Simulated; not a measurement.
# Ag3Sb (Dyscrasite): the cost of one run

Program: an electronic-structure code. Level of theory: plane waves, PAW. These are calculated values, not measurements.

2 further runs of the same task are left out: 2 that didn't finish. Runs told in other sessions of the task aren't counted.

## 1. The structure to begin with

Symmetry: Pmm2, No. 25, orthorhombic system. The conventional cell has a = 3.301 Å, b = 4.644 Å, c = 5.165 Å, α = 90.00°, β = 90.00°, γ = 90.00°. Ag (site symmetry mm2) has 8 Ag at 2.89 to 3.30 Å and 4 Sb at 3.02 to 3.11 Å in its first shell of neighbours. Ag (site symmetry mm2) has 10 Ag at 2.94 to 3.30 Å and 2 Sb at 2.95 Å in its first shell of neighbours. Ag (site symmetry mm2) is surrounded by 8 Ag at 2.89 to 3.30 Å and 4 Sb at 2.99 Å. Sb (site symmetry mm2) has 10 Ag at 2.95 to 3.11 Å and 2 Sb at 3.30 Å in its first shell of neighbours.

As a file:

```xyz
4
Lattice="3.3014 0.0000 0.0000 0.0000 4.6438 0.0000 0.0000 0.0000 5.1653" Properties=species:S:1:pos:R:3 pbc="T T T"
Ag    1.6507    0.0000    2.5501
Ag    0.0000    2.3219    1.8388
Ag    1.6507    2.3219    4.2715
Sb    0.0000    0.0000    0.0173
```

The cell was relaxed beforehand with r2SCAN; those runs aren't shown. No run includes spin-orbit coupling, which matters for Sb.

## 2. PBE, anion s p, 6×4×4

The input, input.yaml:

```yaml
crystal:
  lattice:
    - [3.3014045989, 0.0, 0.0]
    - [0.0, 4.6438001845, 0.0]
    - [0.0, 0.0, 5.1653164603]
  atoms:
    - { symbol: Ag, position: [0.5, 0.0, 0.493704499] }
    - { symbol: Ag, position: [0.0, 0.5, 0.3559936304] }
    - { symbol: Ag, position: [0.5, 0.5, 0.8269585481] }
    - { symbol: Sb, position: [0.0, 0.0, 0.0033433225] }
kpoints:
  mp_grid: { grid: [6, 4, 4] }
  band_path:
    path:
      - [[0.0, 0.0, 0.0], [0.5, -1.031458974041e-33, 5.664286394188e-18], [0.5, 0.5, 5.664286394188e-18], [-8.446458481279e-50, 0.5, -7.451878206737e-34], [0.0, 0.0, 0.0], [-1.394864454324e-34, -2.570724850616e-50, 0.5], [0.5, -1.031458974041e-33, 0.5], [0.5, 0.5, 0.5], [-1.394864454324e-34, 0.5, 0.5], [-1.394864454324e-34, -2.570724850616e-50, 0.5]]
      - [[0.5, -1.031458974041e-33, 5.664286394188e-18], [0.5, -1.031458974041e-33, 0.5]]
      - [[-8.446458481279e-50, 0.5, -7.451878206737e-34], [-1.394864454324e-34, 0.5, 0.5]]
      - [[0.5, 0.5, 5.664286394188e-18], [0.5, 0.5, 0.5]]
    npoints: 10
hamiltonian:
  xc: pbe
scf:
  occupations: { method: fermi_dirac, width: 0.02 }
  n_extra_bands: 6
output:
  forces: false
  stress: false
  eigenvalues: true
  wannier:
    kmesh: [6, 4, 4]
    projections: [{ species: Sb, l: s, shell: 5 }, { species: Sb, l: p, shell: 5 }]
    minimise: true
    write_hr: true
    conv_tol: 1.0e-08
    max_iter: 3000
```

The run is started by

```sh
dft run input.yaml --threads 4 --pin off --max-ram 3686MiB --backend cpu --events-out ev --progress --plain --runs-dir out
```

Q: Estimate wall time and peak memory on 4 threads of Arm Neoverse V1, shared host.

About 13 s, with a peak of 0.49 GiB.
